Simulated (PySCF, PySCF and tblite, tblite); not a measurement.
# C5H8O4: telling isomers apart by computed NMR, part 3 of 3

PySCF and tblite. Atoms count from 0. Earlier steps stand in the parts before.

## Step 12: Shieldings, isomer A, conformer 1: revPBE/pcSseg-1 in acetonitrile

The job: settings as JSON, then the geometry in Å.

```
{"job": {"xc": "revPBE", "basis": "pcSseg-1", "solvent": "acetonitrile", "kind": "nmr", "pop": false}, "charge": 0, "multiplicity": 1}
C      2.605748    -0.066115     0.511707
O      1.257952     0.134005     0.907208
C      0.342003     0.011095    -0.118093
O      0.254488    -1.317001    -0.599195
C     -0.910126    -1.881808    -0.208759
O     -1.198153    -3.013167    -0.403175
O     -1.692161    -0.984327     0.401052
C     -1.074232     0.292687     0.432392
C     -1.868023     1.296393    -0.388887
H      2.893543     0.665488    -0.250578
H      3.201794     0.076640     1.409163
H      2.751675    -1.075420     0.120763
H      0.615715     0.649596    -0.975166
H     -0.994608     0.607873     1.478141
H     -1.914424     0.982120    -1.429273
H     -2.880044     1.360394     0.000586
H     -1.398146     2.273579    -0.326947
```

Standard output:

```text
coarse grid: 14736 points
cycle   1  E = -495.6822432350  dE =  1.518e+00  |g| = 1.224e+00  |ddm| = 3.689e+00
cycle   2  E = -494.8267316292  dE =  8.555e-01  |g| = 2.458e+00  |ddm| = 2.321e+00
cycle   3  E = -495.9014539036  dE = -1.075e+00  |g| = 4.812e-01  |ddm| = 1.775e+00
cycle   4  E = -495.9430754852  dE = -4.162e-02  |g| = 1.456e-01  |ddm| = 3.817e-01
cycle   5  E = -495.9462948129  dE = -3.219e-03  |g| = 4.400e-02  |ddm| = 9.662e-02
cycle   6  E = -495.9466969697  dE = -4.022e-04  |g| = 1.173e-02  |ddm| = 3.704e-02
cycle   7  E = -495.9467214479  dE = -2.448e-05  |g| = 4.743e-03  |ddm| = 9.867e-03
cycle   8  E = -495.9467252037  dE = -3.756e-06  |g| = 1.562e-03  |ddm| = 3.636e-03
final grid: 143848 points
cycle   9  E = -496.0730251064  dE =  2.065e-06  |g| = 2.985e-02  |ddm| = 4.588e-02
cycle  10  E = -496.0726451854  dE =  3.799e-04  |g| = 5.504e-02  |ddm| = 4.841e-02
cycle  11  E = -496.0731771796  dE = -5.320e-04  |g| = 5.117e-03  |ddm| = 3.247e-02
cycle  12  E = -496.0731820415  dE = -4.862e-06  |g| = 1.021e-03  |ddm| = 3.461e-03
cycle  13  E = -496.0731822089  dE = -1.674e-07  |g| = 3.454e-04  |ddm| = 8.228e-04
cycle  14  E = -496.0731822351  dE = -2.626e-08  |g| = 4.809e-05  |ddm| = 2.891e-04
cycle  15  E = -496.0731822354  dE = -2.676e-10  |g| = 3.112e-05  |ddm| = 4.877e-05
converged SCF energy = -496.0731822354

GIAO shielding tensors (ppm)
atom      isotropic    diamagn.    paramagn.     s11        s22        s33       span
  0 C      123.503     244.415    -120.912     89.311    100.761    180.439     91.128
  1 O      242.346     398.792    -156.445    183.627    247.985    295.426    111.799
  2 C       71.375     248.903    -177.529     50.267     73.774     90.083     39.816
  3 O      127.687     402.582    -274.894     20.383    178.154    184.525    164.141
  4 C       25.768     249.251    -223.483    -49.978     20.600    106.682    156.660
  5 O       66.535     398.091    -331.556    -78.855    -19.281    297.740    376.595
  6 O      146.304     399.966    -253.662     22.575    177.690    238.648    216.073
  7 C       98.190     249.787    -151.598     75.509     86.430    132.631     57.122
  8 C      161.932     247.095     -85.164    146.630    157.772    181.393     34.764
  9 H       28.152      28.989      -0.837     24.483     25.869     34.103      9.620
 10 H       27.786      28.193      -0.407     24.022     25.453     33.883      9.861
 11 H       27.740      29.437      -1.697     23.115     26.331     33.773     10.658
 12 H       26.284      33.097      -6.813     24.218     25.761     28.873      4.655
 13 H       27.108      32.030      -4.922     25.154     26.253     29.917      4.763
 14 H       30.459      30.126       0.332     26.702     29.335     35.339      8.637
 15 H       30.070      27.924       2.146     26.009     27.825     36.375     10.365
 16 H       30.342      29.562       0.780     26.366     28.185     36.477     10.111
```

Run time: 25 s. Hardware: 1 thread of Intel Xeon at 2.80GHz, shared host; peak memory 0.91 GiB.

In short: HOMO -6.61 eV, LUMO -0.11 eV; dipole 6.48 D.

## Step 13: Averages, isomer A: properties at revPBE/pcSseg-1 in acetonitrile

The job: settings as JSON, then the geometry in Å.

```
{"job": {"study": "conf", "smiles": "CO[C@H]1OC(=O)O[C@@H]1C", "search": {"seed": 4670, "n_embed": 60, "ff_keep": 14, "window": 2.5, "nmax": 4, "temps": [250, 298.15, 350], "t_ref": 298.15, "order": 0.001}, "level": {"nmr": {"xc": "revPBE", "basis": "pcSseg-1", "solvent": "acetonitrile"}, "change": "revPBE/pcSseg-1; solvent acetonitrile"}, "kind": "conf"}, "charge": 0, "multiplicity": 1}
C      2.605748    -0.066115     0.511707
O      1.257952     0.134005     0.907208
C      0.342003     0.011095    -0.118093
O      0.254488    -1.317001    -0.599195
C     -0.910126    -1.881808    -0.208759
O     -1.198153    -3.013167    -0.403175
O     -1.692161    -0.984327     0.401052
C     -1.074232     0.292687     0.432392
C     -1.868023     1.296393    -0.388887
H      2.893543     0.665488    -0.250578
H      3.201794     0.076640     1.409163
H      2.751675    -1.075420     0.120763
H      0.615715     0.649596    -0.975166
H     -0.994608     0.607873     1.478141
H     -1.914424     0.982120    -1.429273
H     -2.880044     1.360394     0.000586
H     -1.398146     2.273579    -0.326947
```

Standard output:

```text
conformer  sym    E(xTB)   E(DFT)   G(298.15 K)  weight  dipole/D
    1     C1      0.000    0.000    0.000   1.0000    6.484

mean shielding (ppm) by class
class atoms           250 K   298.15 K      350 K
  0 C  0            123.503    123.503    123.503
  1 O  1            242.346    242.346    242.346
  2 C  2             71.375     71.375     71.375
  3 O  3            127.687    127.687    127.687
  4 C  4             25.768     25.768     25.768
  5 O  5             66.535     66.535     66.535
  6 O  6            146.304    146.304    146.304
  7 C  7              98.19      98.19      98.19
  8 C  8            161.932    161.932    161.932
  9 H  9,10,11       27.892     27.892     27.892
 10 H  12            26.284     26.284     26.284
 11 H  13            27.108     27.108     27.108
 12 H  14,15,16       30.29      30.29      30.29
```

It took 25 s on 1 thread of Intel Xeon at 2.80GHz, shared host. This counts the runs that the step sums up.

Against the first level, at 298 K (shieldings, ppm; largest changes first):

```csv
atoms,KT3/pcSseg-1 in water,revPBE/pcSseg-1 in acetonitrile,change
O5,79.1,66.5,-12.6
C4,33.4,25.8,-7.7
C2,77.0,71.4,-5.7
O6,151.7,146.3,-5.4
O3,133.0,127.7,-5.4
C7,102.6,98.2,-4.4
C0,126.8,123.5,-3.3
C8,164.2,161.9,-2.3
O1,240.9,242.3,+1.4
H13,27.14,27.11,-0.03
```

Weights: from B3LYP/def2-SVP in water energies 1: 100 %; from revPBE/pcSseg-1 in acetonitrile energies 1: 100 % (with a dispersion term where the level has one and the same thermal terms, so they don't follow from the SCF energies alone). Times: 87 s and 25 s.

## Step 14: Assigning the signals

The job: settings as JSON, then the geometry in Å.

```
{"job": {"study": "set", "relation": "diastereomers", "members": [{"smiles": "[CH3:1][O:2][C@H:3]1[O:4][C:5](=[O:6])[O:7][C@@H:8]1[CH3:9]"}, {"smiles": "[CH3:1][O:2][C@@H:3]1[O:4][C:5](=[O:6])[O:7][C@@H:8]1[CH3:9]"}], "charge": 0, "search": {"seed": 4670, "n_embed": 60, "ff_keep": 14, "window": 2.5, "nmax": 4, "temps": [250, 298.15, 350], "t_ref": 298.15, "order": 0.001}, "level": {"nmr": {"xc": "KT3", "basis": "pcSseg-1", "solvent": "water"}, "sp": {"xc": "B3LYP", "basis": "def2-SVP", "solvent": "water"}, "j": {"xc": "B3LYP", "basis": {"default": "6-31G*", "H": "pcJ-1"}, "nuclei": ["H", "F", "P", "Si", "B"]}}, "dp4": {"C": [2.5, 10], "H": [0.15, 10]}, "second_levels": [{"nmr": {"xc": "revPBE", "basis": "pcSseg-1", "solvent": "acetonitrile"}, "wide": true, "change": "revPBE/pcSseg-1; solvent acetonitrile"}], "kind": "set"}, "charge": 0, "multiplicity": 1}
C      2.605748    -0.066115     0.511707
O      1.257952     0.134005     0.907208
C      0.342003     0.011095    -0.118093
O      0.254488    -1.317001    -0.599195
C     -0.910126    -1.881808    -0.208759
O     -1.198153    -3.013167    -0.403175
O     -1.692161    -0.984327     0.401052
C     -1.074232     0.292687     0.432392
C     -1.868023     1.296393    -0.388887
H      2.893543     0.665488    -0.250578
H      3.201794     0.076640     1.409163
H      2.751675    -1.075420     0.120763
H      0.615715     0.649596    -0.975166
H     -0.994608     0.607873     1.478141
H     -1.914424     0.982120    -1.429273
H     -2.880044     1.360394     0.000586
H     -1.398146     2.273579    -0.326947
```

Standard output:

```text
isomer  G rel   conformers  SMILES
A     0.000      1   CO[C@H]1OC(=O)O[C@@H]1C
B     0.601      1   CO[C@@H]1OC(=O)O[C@@H]1C

signals of isomer A at the second level: probabilities [0.99817, 0.00183]
```

The 2 candidates (diastereomers), with energies and dipoles from their ensembles above, at 298 K; shieldings at KT3/pcSseg-1 in water:

```csv
isomer,SMILES,conformers,ΔE,ΔG,μ rms (D)
A,CO[C@H]1OC(=O)O[C@@H]1C,1,0.00,0.00,6.41
B,CO[C@@H]1OC(=O)O[C@@H]1C,1,0.57,0.60,6.46
```

Energies in kcal/mol.

The signals of isomer A, computed at a second level (revPBE/pcSseg-1 in acetonitrile), stand in for a spectrum. The test takes 5 C values, 4 H values (hydrogens on carbon alone). Each candidate's shieldings are matched to them by assigned atoms (like hydrogens of one group may swap) by a straight-line fit, or by a shift alone where signals are few or close (slope 1; a small slope inflates the errors), and the errors are weighed by Student-t tails (C: width 2.5 ppm, H: width 0.15 ppm).

```csv
candidate,C slope,C mean error,C largest,H slope,H mean error,H largest,P(C),P(H),P(all)
A,0.96,0.2,0.3,0.99,0.01,0.01,95.9,95.9,99.8
B,0.98,1.6,3.4,1.11,0.11,0.21,4.1,4.1,0.2
```

Errors in ppm, probabilities in per cent.

## Step 15: Results

The summary covers parts 1 to 3.

| quantity | value |
| --- | --- |
| conformers, isomer A | 1; the first in weight is no. 1 (C1), 100 % at 298 K |
| root-mean-square dipole, isomer A | 6.41 D |
| averaged ¹³C shifts, isomer A (KT3/pcSseg-1 in water) | 152.1, 108.5, 83.0, 58.7, 21.4 ppm |
| averaged ¹H shifts, isomer A (KT3/pcSseg-1 in water) | 5.43, 4.60, 3.82, 1.46 ppm |
| conformers, isomer B | 1; the first in weight is no. 1 (C1), 100 % at 298 K |
| root-mean-square dipole, isomer B | 6.46 D |
| averaged ¹³C shifts, isomer B (KT3/pcSseg-1 in water) | 151.7, 104.3, 80.3, 59.0, 16.6 ppm |
| averaged ¹H shifts, isomer B (KT3/pcSseg-1 in water) | 5.81, 5.09, 3.80, 1.43 ppm |
| lowest in free energy | isomer A |
| signals of A (revPBE/pcSseg-1 in acetonitrile) | best fit A, 100 % |

In words: The search found one conformer for isomer A in the window, so the averages are its own values. The search found one conformer for isomer B in the window, so the averages are its own values. Between KT3/pcSseg-1 in water and revPBE/pcSseg-1 in acetonitrile, O5 of isomer A changes most, by 12.6 ppm of raw shielding. The test names the right isomer, A, with 100 %. The stand-in spectrum is computed, so it shares geometries and errors with the candidates; a measured one would test harder.
